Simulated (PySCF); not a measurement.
**C₅H₆N₂Se: runs on many settings**

Aim: see how C₅H₆N₂Se (`C/N=C/c1cc[se]n1`) answers to the choice of functional, basis, grid and SCF options.

Computed with PySCF 2.14.0, with density-fitted response routines of our own, on a single molecule in the gas phase. Atoms count from 0, in the outputs and in this text.

### Step 1. The molecule as given

14 atoms, charge 0, multiplicity 1; geometry from: GFN2-xTB.

Bonds of the start (Å): C0–N1 1.42, N1–C2 1.26, C2–C3 1.45, C3–C4 1.42, C4–C5 1.36, C5–Se6 1.85, Se6–N7 1.76, N7–C3 1.31, C0–H8 1.09, C0–H9 1.10, C0–H10 1.09, C2–H11 1.10, C4–H12 1.07, C5–H13 1.07.

### Step 2. TDDFT and polarisability: PBE0/def2-SVPD

Job settings and geometry (Å):

```
{"job": {"kind": "uv", "xc": "PBE0", "basis": "def2-SVPD", "nstates": 12, "ntriplets": 0, "tda": false}, "charge": 0, "multiplicity": 1}
C      2.719596     0.048876     0.371991
N      1.303369     0.201653     0.377972
C      0.593224    -0.429237    -0.453459
C     -0.849507    -0.288369    -0.462623
C     -1.569667     0.516720     0.465741
C     -2.908951     0.476302     0.245913
Se    -3.272634    -0.625265    -1.197529
N     -1.544364    -0.936477    -1.370561
H      3.030399    -0.271347     1.367830
H      3.084022    -0.667258    -0.377245
H      3.165677     1.028080     0.188968
H      1.002659    -1.112452    -1.209748
H     -1.072419     1.075557     1.236977
H     -3.682081     0.982745     0.793606
```

With the program's defaults for keys left out, this is: TDDFT PBE0/def2-SVPD, vertical, gas phase, core orbitals frozen in the response.

Command:

```sh
OMP_NUM_THREADS=1 python probes_run.py task.json out
```

This one command runs all jobs of the session in turn.

Output:

```text
coarse grid: 58304 points
cycle   1  E = -2703.9802183570  dE =  4.623e-01  |g| = 4.138e-01  |ddm| = 7.427e+00
cycle   2  E = -2703.9226208736  dE =  5.760e-02  |g| = 6.376e-01  |ddm| = 2.184e+00
cycle   3  E = -2704.0210088383  dE = -9.839e-02  |g| = 9.184e-02  |ddm| = 1.477e+00
cycle   4  E = -2704.0226649693  dE = -1.656e-03  |g| = 4.324e-02  |ddm| = 2.274e-01
cycle   5  E = -2704.0230874616  dE = -4.225e-04  |g| = 1.575e-02  |ddm| = 1.105e-01
cycle   6  E = -2704.0231446403  dE = -5.718e-05  |g| = 7.625e-03  |ddm| = 3.796e-02
cycle   7  E = -2704.0231569841  dE = -1.234e-05  |g| = 1.827e-03  |ddm| = 1.437e-02
cycle   8  E = -2704.0231578115  dE = -8.274e-07  |g| = 3.594e-04  |ddm| = 3.546e-03
final grid: 123336 points
cycle   9  E = -2704.0231657110  dE = -8.318e-09  |g| = 5.004e-04  |ddm| = 7.565e-03
cycle  10  E = -2704.0231655592  dE =  1.517e-07  |g| = 9.322e-04  |ddm| = 2.578e-03
cycle  11  E = -2704.0231657679  dE = -2.087e-07  |g| = 1.758e-04  |ddm| = 1.759e-03
cycle  12  E = -2704.0231657750  dE = -7.015e-09  |g| = 1.842e-05  |ddm| = 3.004e-04
cycle  13  E = -2704.0231657750  dE = -8.185e-11  |g| = 7.210e-06  |ddm| = 4.935e-05
converged SCF energy = -2704.0231657750

Static polarisability (au): isotropic 103.856, principal 62.034 90.660 158.873

Singlet excitations
state   eV       nm        f      main configurations
  1   4.2971    288.5   0.00043   H-1->L 0.91
  2   4.8201    257.2   0.32989   H->L 0.88
  3   5.0387    246.1   0.00056   H-3->L 0.91
  4   5.1570    240.4   0.00009   H->L+1 0.84
  5   5.4936    225.7   0.10127   H-2->L 0.63, H->L+2 0.25
  6   5.7458    215.8   0.00069   H-1->L+2 0.82, H-1->L 0.08
  7   5.7741    214.7   0.05262   H->L+2 0.64, H-2->L 0.26
  8   6.0119    206.2   0.00207   H-2->L+1 0.91
  9   6.2148    199.5   0.01065   H-1->L+1 0.76, H-3->L+1 0.12
 10   6.4477    192.3   0.01745   H-3->L+1 0.68, H-1->L+1 0.15
 11   6.5525    189.2   0.00058   H-3->L+2 0.91
 12   6.7108    184.8   0.34952   H-2->L+2 0.78
```

It took 52 s on 1 thread of Arm Neoverse V1, shared host; peak memory 0.93 GiB.

Frontier orbitals and where they lie:

```
orbital     eV                       atoms
 HOMO−3  -8.35   N7 64 %, Se6 10 %, C3 9 %
 HOMO−2  -7.89   N7 29 %, C5 28 %, C4 21 %
 HOMO−1  -7.46   N1 58 %, C2 12 %, C0 11 %
   HOMO  -7.05  Se6 42 %, C3 12 %, N1 11 %
   LUMO  -1.60  N7 23 %, Se6 18 %, N1 17 %
 LUMO+1  -0.44  Se6 66 %, N7 12 %, C5 10 %
 LUMO+2  -0.41   C5 22 %, C4 20 %, C2 15 %
```

With each of the 12 states as a Gaussian band of 0.4 eV half-width at 1/e, the curve within the window shown has maxima at 257 nm (ε 14,000), 185 nm (ε 15,000) L/(mol cm). Beyond the last state computed it falls off for lack of states. The curve at chosen wavelengths:

```csv
nm,ε (L/mol/cm)
177,8176
183,14160
190,12568
196,7204
202,3994
209,3858
215,5025
221,5943
228,6343
234,6950
240,8604
247,11451
253,13298
259,13493
265,11929
272,8810
278,6024
284,3743
291,1936
297,1021
303,508
310,213
316,97
322,43
329,17
335,7
```

Ground-state properties from the same run:

```
           property  computed
  dipole moment (D)      0.99
polarisability (Å³)     15.39
 HOMO–LUMO gap (eV)      5.45
      −ε(HOMO) (eV)      7.05
```

### Step 3. Excited states and response: BHandHLYP/6-311G**

Settings changed since step 2:

```diff
@@ -1,2 +1,2 @@
-{"job": {"kind": "uv", "xc": "PBE0", "basis": "def2-SVPD", "nstates": 12, "ntriplets": 0, "tda": false}, "charge": 0, "multiplicity": 1}
+{"job": {"kind": "uv", "xc": "BHandHLYP", "basis": "6-311G**", "nstates": 12, "ntriplets": 5, "tda": false, "scf": {"guess": "atom"}}, "charge": 0, "multiplicity": 1}
 C      2.719596     0.048876     0.371991
```

Method: TDDFT BHandHLYP/6-311G**, vertical, gas phase, core orbitals frozen in the response.

Output:

```text
final grid: 123336 points
cycle   1  E = -2704.6386543765  dE =  3.243e+00  |g| = 1.139e+00  |ddm| = 3.501e+00
cycle   2  E = -2704.4603406134  dE =  1.783e-01  |g| = 1.434e+00  |ddm| = 2.599e+00
cycle   3  E = -2704.9744457989  dE = -5.141e-01  |g| = 1.657e-01  |ddm| = 1.731e+00
cycle   4  E = -2704.9788839431  dE = -4.438e-03  |g| = 9.014e-02  |ddm| = 1.713e-01
cycle   5  E = -2704.9807166751  dE = -1.833e-03  |g| = 2.970e-02  |ddm| = 9.042e-02
cycle   6  E = -2704.9809246454  dE = -2.080e-04  |g| = 9.340e-03  |ddm| = 2.989e-02
cycle   7  E = -2704.9809558199  dE = -3.117e-05  |g| = 5.171e-03  |ddm| = 1.429e-02
cycle   8  E = -2704.9809648706  dE = -9.051e-06  |g| = 1.495e-03  |ddm| = 7.315e-03
cycle   9  E = -2704.9809661650  dE = -1.294e-06  |g| = 4.023e-04  |ddm| = 3.514e-03
cycle  10  E = -2704.9809662021  dE = -3.712e-08  |g| = 3.572e-04  |ddm| = 7.529e-04
cycle  11  E = -2704.9809662343  dE = -3.221e-08  |g| = 3.341e-05  |ddm| = 3.583e-04
cycle  12  E = -2704.9809662347  dE = -4.084e-10  |g| = 1.733e-05  |ddm| = 5.552e-05
converged SCF energy = -2704.9809662347

Static polarisability (au): isotropic 90.322, principal 46.819 80.327 143.820

Singlet excitations
state   eV       nm        f      main configurations
  1   4.7834    259.2   0.00100   H-2->L 0.73, H-2->L+2 0.22
  2   5.1690    239.9   0.35100   H->L 0.90
  3   5.3219    233.0   0.00135   H->L+1 0.56, H-3->L 0.39
  4   5.3925    229.9   0.00046   H-3->L 0.56, H->L+1 0.38
  5   5.7926    214.0   0.06311   H-1->L 0.81
  6   6.3830    194.2   0.00233   H-1->L+1 0.96
  7   6.4151    193.3   0.11708   H->L+2 0.84
  8   7.0870    174.9   0.00290   H-2->L+2 0.49, H-5->L 0.20, H-2->L 0.18
  9   7.0950    174.7   0.01748   H-3->L+1 0.68, H-1->L+2 0.11
 10   7.2832    170.2   0.51246   H-1->L+2 0.65, H-4->L 0.22
 11   7.5088    165.1   0.00259   H-5->L 0.39, H-3->L+2 0.28, H-2->L+2 0.16
 12   7.6058    163.0   0.00011   H-4->L 0.68, H-1->L+2 0.14, H-3->L+1 0.13

Triplet excitations (Tamm-Dancoff, eV): 3.3712 3.9462 4.0347 4.6719 4.6902
```

Wall time 49 s (1 thread of Arm Neoverse V1, shared host); peak memory 1 GiB.

Key values: HOMO -7.74 eV, LUMO -0.40 eV; lowest singlet 4.78 eV.

### Step 4. Spin-spin couplings: wB97X-D/aug-cc-pVDZ

Settings changed since step 3:

```diff
@@ -1,2 +1,2 @@
-{"job": {"kind": "uv", "xc": "BHandHLYP", "basis": "6-311G**", "nstates": 12, "ntriplets": 5, "tda": false, "scf": {"guess": "atom"}}, "charge": 0, "multiplicity": 1}
+{"job": {"kind": "j", "xc": "wB97X-D", "basis": "aug-cc-pVDZ", "scf": {"damp": 0.2}}, "charge": 0, "multiplicity": 1}
 C      2.719596     0.048876     0.371991
```

With the program's defaults for keys left out, this is: wB97X-D/aug-cc-pVDZ indirect spin-spin coupling, non-relativistic, gas phase.

Output:

```text
damping 0.20 in the first 6 cycles
final grid: 123336 points
cycle   1  E = -2705.0647742595  dE =  8.152e-01  |g| = 4.066e-01  |ddm| = 1.362e+01
cycle   2  E = -2705.0901063149  dE = -2.533e-02  |g| = 3.299e-01  |ddm| = 1.824e+00
cycle   3  E = -2705.0963851158  dE = -6.279e-03  |g| = 2.863e-01  |ddm| = 1.280e+00
cycle   4  E = -2705.0999852198  dE = -3.600e-03  |g| = 2.591e-01  |ddm| = 9.642e-01
cycle   5  E = -2705.1025203030  dE = -2.535e-03  |g| = 2.351e-01  |ddm| = 9.096e-01
cycle   6  E = -2705.0908963593  dE =  1.162e-02  |g| = 3.282e-01  |ddm| = 1.014e+00
cycle   7  E = -2705.0671596554  dE =  2.374e-02  |g| = 4.688e-01  |ddm| = 1.449e+00
cycle   8  E = -2705.1143283325  dE = -4.717e-02  |g| = 2.219e-02  |ddm| = 8.507e-01
cycle   9  E = -2705.1144288215  dE = -1.005e-04  |g| = 6.080e-03  |ddm| = 4.645e-02
cycle  10  E = -2705.1144373915  dE = -8.570e-06  |g| = 1.092e-03  |ddm| = 1.461e-02
cycle  11  E = -2705.1144377513  dE = -3.598e-07  |g| = 3.724e-04  |ddm| = 3.831e-03
cycle  12  E = -2705.1144378395  dE = -8.820e-08  |g| = 1.399e-04  |ddm| = 1.643e-03
cycle  13  E = -2705.1144378556  dE = -1.611e-08  |g| = 5.578e-05  |ddm| = 7.011e-04
cycle  14  E = -2705.1144378584  dE = -2.811e-09  |g| = 1.716e-05  |ddm| = 3.462e-04
cycle  15  E = -2705.1144378587  dE = -2.783e-10  |g| = 5.918e-06  |ddm| = 1.426e-04
converged SCF energy = -2705.1144378587

Indirect spin-spin couplings (Hz)
  i      j    bonds     total        FC       PSO       DSO        SD
  0 C    1 N    1     -9.100    -9.508     0.834    -0.082    -0.344
  0 C    2 C    2     -0.345     0.115    -0.403    -0.057         -
  0 C    3 C    3      8.553     8.521     0.082    -0.050         -
  0 C    4 C    4     -0.354    -0.342     0.021    -0.033         -
  0 C    5 C    5      0.206     0.213     0.035    -0.042         -
  0 C    8 H    1    137.805   136.544     0.559     0.703         -
  0 C    9 H    1    134.580   133.288     0.550     0.742         -
  0 C   10 H    1    138.149   136.881     0.564     0.704         -
  0 C   11 H    3      8.386     8.552    -0.167     0.002         -
  1 N    2 C    1    -21.083   -26.267     7.095    -0.087    -1.824
  1 N    3 C    2     -8.045    -8.502    -0.021    -0.017     0.495
  1 N    4 C    3     -1.845    -1.455    -0.075    -0.027    -0.289
  1 N    5 C    4      0.668     0.344     0.028     0.010     0.286
  1 N    7 N    3      2.750     2.082     0.020    -0.007     0.655
  1 N    8 H    2      1.855     1.703     0.147     0.052    -0.047
  1 N    9 H    2      0.940     0.666     0.166     0.118    -0.011
  1 N   10 H    2      2.186     2.065     0.118     0.052    -0.048
  1 N   11 H    2      3.750     2.309     1.309     0.207    -0.075
  1 N   12 H    4     -0.156    -0.122     0.135    -0.169     0.001
  2 C    3 C    1    133.604   135.247    -2.001     0.359         -
  2 C    4 C    2     -3.695    -3.854     0.120     0.039         -
  2 C    5 C    3      4.519     4.441     0.123    -0.046         -
  2 C    7 N    2    -11.894   -12.317    -0.006    -0.034     0.463
  2 C    8 H    3      8.504     8.804     0.137    -0.437         -
  2 C    9 H    3      7.789     8.149    -0.468     0.108         -
  2 C   10 H    3      8.428     8.730     0.114    -0.417         -
  2 C   11 H    1    155.665   155.077    -0.580     1.168         -
  2 C   12 H    3      0.058     0.158    -0.160     0.061         -
  2 C   13 H    4     -0.452    -0.354     0.221    -0.319         -
  3 C    4 C    1    133.386   137.429    -4.417     0.374         -
  3 C    5 C    2     -2.161    -1.935    -0.321     0.095         -
  3 C    7 N    1    -18.128   -22.660     5.859    -0.164    -1.163
  3 C    8 H    4     -2.535    -2.508     0.141    -0.169         -
  3 C    9 H    4     -0.491    -0.494     0.125    -0.121         -
  3 C   10 H    4     -2.725    -2.696     0.137    -0.165         -
  3 C   11 H    2      5.631     5.923    -0.362     0.070         -
  3 C   12 H    2      3.250     3.992    -0.723    -0.019         -
  3 C   13 H    3      8.382     8.688     0.110    -0.417         -
  4 C    5 C    1    147.274   154.165    -7.228     0.337         -
  4 C    7 N    2      2.526     1.802     0.241    -0.019     0.503
  4 C    8 H    5      0.642     0.630     0.085    -0.073         -
  4 C    9 H    5      0.391     0.429     0.134    -0.171         -
  4 C   10 H    5      0.653     0.642     0.091    -0.081         -
  4 C   11 H    3      3.023     3.087     0.291    -0.355         -
  4 C   12 H    1    179.338   178.378    -0.178     1.138         -
  4 C   13 H    2      4.004     5.165    -0.886    -0.275         -
  5 C    7 N    2     -2.789    -3.539     1.679    -0.000    -0.929
  5 C    8 H    6     -0.682    -0.673     0.115    -0.124         -
  5 C   10 H    6     -0.750    -0.738     0.116    -0.127         -
  5 C   11 H    4     -0.218    -0.050     0.150    -0.318         -
  5 C   12 H    2      5.118     6.209    -0.884    -0.207         -
  5 C   13 H    1    182.025   181.303    -0.580     1.303         -
  7 N    8 H    5     -0.799    -0.840    -0.032     0.056     0.018
  7 N   10 H    5     -0.892    -0.928    -0.030     0.052     0.013
  7 N   11 H    3     -0.555    -0.558     0.154    -0.167     0.017
  7 N   12 H    3     -1.470    -1.668    -0.006     0.174     0.030
  7 N   13 H    3      1.552     1.083     0.207     0.280    -0.019
  8 H    9 H    2     -9.635    -9.086     2.065    -2.614         -
  8 H   10 H    2    -16.626   -16.117     2.045    -2.554         -
  8 H   11 H    4     -2.638    -2.293     0.937    -1.282         -
  9 H   10 H    2    -10.081    -9.538     2.059    -2.601         -
  9 H   11 H    4      0.467    -0.123    -1.347     1.937         -
  9 H   13 H    7     -0.241    -0.000     0.566    -0.807         -
 10 H   11 H    4     -2.755    -2.438     0.877    -1.194         -
 10 H   12 H    6     -0.161    -0.214     0.152    -0.099         -
 11 H   12 H    4     -0.815    -0.372     1.156    -1.599         -
 12 H   13 H    3      3.605     3.600     0.563    -0.559         -
```

Wall time 2.1 min (1 thread of Arm Neoverse V1, shared host); peak memory 1.4 GiB.

This basis has no tight s functions, so the Fermi-contact terms are rough.

Couplings of 1 Hz or more, nine at most for each number of bonds, with means over like pairs (isotopes 13C, 1H, 15N):

```
   pair  bonds  J (Hz)  Fermi contact (Hz)  dihedral (°)
 C5–H13      1   182.0               181.3             –
 C4–H12      1   179.3               178.4             –
 C2–H11      1   155.7               155.1             –
  C4–C5      1   147.3               154.2             –
  C0–H8      1   136.8               135.6             –
  C2–C3      1   133.6               135.2             –
  C3–C4      1   133.4               137.4             –
  N1–C2      1   -21.1               -26.3             –
  C3–N7      1   -18.1               -22.7             –
  H8–H9      2   -12.1               -11.6             –
  C2–N7      2   -11.9               -12.3             –
  N1–C3      2    -8.0                -8.5             –
 C3–H11      2     5.6                 5.9             –
 C5–H12      2     5.1                 6.2             –
 C4–H13      2     4.0                 5.2             –
 N1–H11      2     3.8                 2.3             –
  C2–C4      2    -3.7                -3.9             –
 C3–H12      2     3.2                 4.0             –
  C0–C3      3     8.6                 8.5           180
 C0–H11      3     8.4                 8.6             0
 C3–H13      3     8.4                 8.7           180
  C2–H8      3     8.2                 8.6             –
  C2–C5      3     4.5                 4.4          -180
H12–H13      3     3.6                 3.6             0
 C4–H11      3     3.0                 3.1           178
  N1–N7      3     2.8                 2.1           178
  N1–C4      3    -1.8                -1.5            -2
  C3–H8      4    -1.9                -1.9             –
 H8–H11      4    -1.6                -1.6             –
```

The spin-dipole term was solved for some atoms only; pairs without it lack that part.

The response was solved for the nuclei of C, H, N alone, so couplings that need other nuclei can be missing.

Quadrupole couplings from the field gradients of the same density:

```
atom  isotope  eQq/h (MHz)     η
  N1      14N       -4.830  0.40
  N7      14N       -3.942  0.22
```

(Part 1 of 2 ends here.)
